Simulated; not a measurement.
# The series with 54 electrons, Xe to Og⁶⁴⁺

An exercise on one series of results from a longer session: the logs are not shown, and one member is left open.

Method: Dirac Kohn-Sham, PBE, spin-unpolarised, spherical densities, finite nucleus. Code: a radial shooting solver on a logarithmic mesh, Libxc functionals.

## What is computed

- electrons: 54
- ions: Xe, Sm⁸⁺, Yb¹⁶⁺, Pt²⁴⁺, Rn³²⁺, Pu⁴⁰⁺, No⁴⁸⁺, Ds⁵⁶⁺, Og⁶⁴⁺
- configuration: [Xe]

The outer shells:

[Xe]
```
[Kr] core
4d [↑↓][↑↓][↑↓][↑↓][↑↓]
5s [↑↓]
5p [↑↓][↑↓][↑↓]
```

Set-up of the first run:

The run's settings:

```text
Z 54
configuration [Xe]
relativity Dirac
functional pbe,pbe
spin unpolarised
j_filling energy
nucleus finite rms 4.7859 fm
c 137.035999084
```

Steps of the session up to this table: Xe; Sm⁸⁺; Yb¹⁶⁺; Pt²⁴⁺; Rn³²⁺; Pu⁴⁰⁺; No⁴⁸⁺; Ds⁵⁶⁺; Og⁶⁴⁺.

One of the session's tables, all rows but one given; the rest of the session is left out.

| ion | E (hartree) | ε(4d3/2) (eV) | ε(4d5/2) (eV) | ε(5s1/2) (eV) | ε(5p1/2) (eV) |
| --- | --- | --- | --- | --- | --- |
| Xe | -7450.00514 | -60.491 | -58.506 | -19.713 | -9.086 |
| Sm⁸⁺ | -10416.3355 | -285.89 | -280.56 | -161.74 | -139.33 |
| Yb¹⁶⁺ | -13967.6382 | -636.64 | -625.16 | -391.68 | -357.22 |
| Pt²⁴⁺ | -18144.6854 | -1104.7 | -1083.1 | -706.19 | -659.05 |
| Rn³²⁺ | -23003.6669 | -1689.3 | -1652.1 | -1108.7 | -1048.0 |
| Pu⁴⁰⁺ | ? | ? | ? | ? | ? |
| No⁴⁸⁺ | -35114.6933 | -3212.6 | -3120.4 | -2206.6 | -2115.9 |
| Ds⁵⁶⁺ | -42639.6951 | -4155.2 | -4019.4 | -2925.8 | -2819.6 |
| Og⁶⁴⁺ | -51451.2292 | -5221.6 | -5027.8 | -3783.7 | -3665.0 |

Q: Estimate the row for Pu⁴⁰⁺ from the others.

**Answer.** E (hartree): -28622.8266; ε(4d3/2) (eV): -2391.4; ε(4d5/2) (eV): -2331.3; ε(5s1/2) (eV): -1605.6; ε(5p1/2) (eV): -1530.4. In the column «E (hartree)» it lies between No⁴⁸⁺ (-35114.6933) and Rn³²⁺ (-23003.6669).

The configuration is held, so it need not be the ground state of every ion.

Timing: 9 timed runs behind this took 0.16 to 0.18 s of wall time each (median 0.17 s), on one thread (processor not recorded).
